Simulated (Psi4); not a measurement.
**GaH3S (SMILES [SH][GaH2]): MP3/cc-pVTZ**

Aim: the vertical ionisation energy of GaH3S at MP3/cc-pVTZ, from 2 runs. 

Program for the calculation: Psi4 1.11.

2 further runs of the same task are left out: 2 set aside as unsound or not needed.

## 1. The structure to begin with

The species is GaH3S (5 atoms), meant as a singlet with charge 0. As SMILES, `[SH][GaH2]`. Geometry: relaxed at PBE0-D4/def2-TZVP.

Bond lengths: S1–Ga2 2.199 Å, S1–H3 1.343 Å, Ga2–H4 1.559 Å, Ga2–H5 1.560 Å. Angles: S1–Ga2–H4 115.2°, S1–Ga2–H5 118.1°, Ga2–S1–H3 95.0°, H4–Ga2–H5 126.7°.

## 2. The energy at MP3/cc-pVTZ

The input, gah3s.json:

```json
{
  "schema_name": "qcschema_input",
  "schema_version": 1,
  "molecule": {
    "schema_name": "qcschema_molecule",
    "schema_version": 2,
    "symbols": ["S", "Ga", "H", "H", "H"],
    "geometry": [0.07369932, -2.74633898, 1.29332856, -0.62228681, 0.81862936, -0.724521, 2.38823588, -2.09457244, 2.10383209, -3.23369934, 1.00627916, -2.07473031, 1.48815932, 2.87691905, -0.67614401],
    "molecular_charge": 0,
    "molecular_multiplicity": 1,
    "fix_symmetry": "c1"
  },
  "driver": "energy",
  "model": {
    "method": "mp3",
    "basis": "cc-pVTZ"
  },
  "keywords": {
    "puream": true,
    "e_convergence": 1e-09,
    "d_convergence": 1e-08,
    "scf_type": "pk",
    "num_frozen_docc": 14,
    "mp_type": "conv"
  }
}
```

Run with:

```sh
psi4 --qcschema gah3s.json -n 1 --memory 1600MB
```

stdout:

```text
[...]
  Running in c1 symmetry.
[...]
  Nuclear repulsion =  158.606457537656638
[...]
  Multiplicity = 1
[...]
  Nalpha       = 25
  Nbeta        = 25
[...]
    Number of basis functions: 119
[...]
   @RHF iter   1: -2321.18094852018339   -2.96298e+00   1.73132e-02 ADIIS/DIIS
[...]
   @RHF iter  12: -2322.60786134249383   -2.09184e-11   4.65446e-09 DIIS
[...]
    Orbital Energies [Eh]
    ---------------------
    Doubly Occupied:
       1A   -378.828048     2A    -91.945665     3A    -48.180089
       4A    -42.508777     5A    -42.506142     6A    -42.505493
       7A     -8.949192     8A     -6.630345     9A     -6.629419
      10A     -6.628799    11A     -6.409686    12A     -4.505465
      13A     -4.500008    14A     -4.498512    15A     -1.219584
      16A     -1.216189    17A     -1.212818    18A     -1.210790
      19A     -1.209186    20A     -0.948076    21A     -0.600457
      22A     -0.532141    23A     -0.442326    24A     -0.415830
      25A     -0.381799
[...]
  @RHF Final Energy: -2322.60786134249383
   => Energetics <=
    Nuclear Repulsion Energy =            158.6064575376566381
    One-Electron Energy =               -3553.1989677540982484
    Two-Electron Energy =                1071.9846488739476627
    Total Energy =                      -2322.6078613424938339
[...]
 Multipole Moments:
 ------------------------------------------------------------------------------------
     Multipole            Electronic (a.u.)      Nuclear  (a.u.)        Total (a.u.)
 ------------------------------------------------------------------------------------
 L = 1.  Multiply by 2.5417464519 to convert [e a0] to [Debye]
 Dipole X            :         -1.5041432            1.7221989            0.2180557
 Dipole Y            :          3.0295598           -2.5438084            0.4857514
 Dipole Z            :         -2.1553283            2.0316173           -0.1237110
 Magnitude           :                                                    0.5466325
[...]
	SCS-MP2 Total Energy (a.u.)        : -2322.95064942659792
	SOS-MP2 Total Energy (a.u.)        : -2322.94935787947043
[...]
	SOS-PI-MP2 Total Energy (a.u.)     : -2322.97562684385321
[...]
	MP2 Total Energy (a.u.)            : -2322.95323252085382
[...]
	SCS-MP3 Total Energy (a.u.)        : -2322.95651927854033
[...]
	MP3 Total Energy (a.u.)            : -2322.97671192862390
[...]
```

The result, in JSON:

```text
{
 "driver": "energy",
 "model": {
  "method": "mp3",
  "basis": "cc-pVTZ"
 },
 "success": true,
 "return_result": -2322.976711928624,
 "properties": {
  "calcinfo_nbasis": 119,
  "calcinfo_nmo": 119,
  "calcinfo_nalpha": 25,
  "calcinfo_nbeta": 25,
  "calcinfo_natom": 5,
  "nuclear_repulsion_energy": 158.60645753765664,
  "return_energy": -2322.976711928624,
  "scf_one_electron_energy": -3553.1989677540982,
  "scf_two_electron_energy": 1071.9846488739477,
  "scf_dipole_moment": [0.21805572201397472, 0.48575137269990964, -0.1237110021309733],
  "scf_total_energy": -2322.607861342494,
  "scf_iterations": 12,
  "mp2_same_spin_correlation_energy": -0.08268153453173506,
  "mp2_opposite_spin_correlation_energy": -0.26268964382810434,
  "mp2_singles_energy": 0.0,
  "mp2_doubles_energy": -0.34537117835983944,
  "mp2_correlation_energy": -0.3453711783599829,
  "mp2_total_energy": -2322.953232520854
 }
}
```

Run time: 48 s. Hardware: 1 thread of Intel Xeon 6975P-C (Granite Rapids), shared host; peak memory 1.4 GiB.

## 3. The doublet cation

The input, gah3s.dat:

```
memory 1600 MB

molecule geom {
  1 2
  S      0.07369932    -2.74633898     1.29332856
  Ga    -0.62228681     0.81862936    -0.72452100
  H      2.38823588    -2.09457244     2.10383209
  H     -3.23369934     1.00627916    -2.07473031
  H      1.48815932     2.87691905    -0.67614401
  units au
  symmetry c1
  no_reorient
  no_com
}

set {
  basis           cc-pVTZ
  reference       uhf
  puream          true
  e_convergence   1e-09
  d_convergence   1e-08
  scf_type        pk
  num_frozen_docc 14
  maxiter         200
  mp_type         conv
}

energy('mp3')
```

Run with:

```sh
psi4 -i gah3s.dat -o gah3s.out -n 1
```

gah3s.out:

```text
[...]
  Running in c1 symmetry.
[...]
  Nuclear repulsion =  158.606457537656638
[...]
  Multiplicity = 2
[...]
  Nalpha       = 25
  Nbeta        = 24
[...]
    Number of basis functions: 119
[...]
   @UHF iter   1: -2320.93639872950507   -2.71843e+00   1.68944e-02 ADIIS/DIIS
[...]
   @UHF iter  15: -2322.28148150337256   -1.81899e-11   7.56050e-09 DIIS
[...]
   @S^2 Observed:                7.633247391E-01
[...]
    Orbital Energies [Eh]
    ---------------------
    Alpha Occupied:
       1A   -379.046787     2A    -92.291096     3A    -48.399240
       4A    -42.727826     5A    -42.725545     6A    -42.723907
       7A     -9.292952     8A     -6.988359     9A     -6.969584
      10A     -6.968502    11A     -6.628771    12A     -4.724292
      13A     -4.720006    14A     -4.715378    15A     -1.442441
      16A     -1.436894    17A     -1.429638    18A     -1.429189
      19A     -1.426419    20A     -1.294293    21A     -0.859478
      22A     -0.802540    23A     -0.763138    24A     -0.684635
      25A     -0.630243
    Alpha Virtual:
[...]
  @UHF Final Energy: -2322.28148150337256
   => Energetics <=
    Nuclear Repulsion Energy =            158.6064575376566381
    One-Electron Energy =               -3540.5029504932404052
    Two-Electron Energy =                1059.6150114522110925
    Total Energy =                      -2322.2814815033725608
  UHF NO Occupations:
  HONO-2 :   23  A 1.9994613
  HONO-1 :   24  A 1.9942864
[...]
 Multipole Moments:
 ------------------------------------------------------------------------------------
     Multipole            Electronic (a.u.)      Nuclear  (a.u.)        Total (a.u.)
 ------------------------------------------------------------------------------------
 L = 1.  Multiply by 2.5417464519 to convert [e a0] to [Debye]
 Dipole X            :         17.7295598          -17.4690061            0.2605537
 Dipole Y            :         15.5719191          -16.7752878           -1.2033687
 Dipole Z            :          3.0697651           -2.4139363            0.6558288
 Magnitude           :                                                    1.3950254
[...]
	SCS-MP2 Total Energy (a.u.)        : -2322.58294584686746
	SOS-MP2 Total Energy (a.u.)        : -2322.58296882903596
[...]
	SOS-PI-MP2 Total Energy (a.u.)     : -2322.60616016177937
[...]
	MP2 Total Energy (a.u.)            : -2322.58289988253000
[...]
	SCS-MP3 Total Energy (a.u.)        : -2322.58948306058346
[...]
	MP3 Total Energy (a.u.)            : -2322.60904873739401
[...]
```

Wall time 63 s (1 thread of Intel Xeon 6975P-C (Granite Rapids), shared host); peak memory 1.4 GiB.

## 4. Results

Level: MP3/cc-pVTZ, 14 core orbitals frozen.

| quantity | value |
| --- | --- |
| singlet GaH3S: total energy | -2322.97671 Eh |
| singlet GaH3S: HOMO energy (Hartree–Fock orbitals) | -10.39 eV |
| singlet GaH3S: LUMO energy (Hartree–Fock orbitals) | 1.19 eV |
| singlet GaH3S: HOMO–LUMO gap (Hartree–Fock orbitals) | 11.58 eV |
| singlet GaH3S: correlation energy (14 core orbitals frozen) | -368.9 mEh |
| doublet cation: total energy | -2322.60905 Eh |
| doublet cation: HOMO energy (Hartree–Fock orbitals) (highest over α and β) | -17.15 eV |
| doublet cation: LUMO energy (Hartree–Fock orbitals) (lowest over α and β) | -7.67 eV |
| doublet cation: correlation energy (14 core orbitals frozen) | -327.6 mEh |
| doublet cation: ⟨S²⟩ of the reference determinant | 0.763 |
| vertical ionisation energy (to the doublet cation) | 10.005 eV |

What this shows: The vertical ionisation energy comes to 10.00 eV (231 kcal/mol).
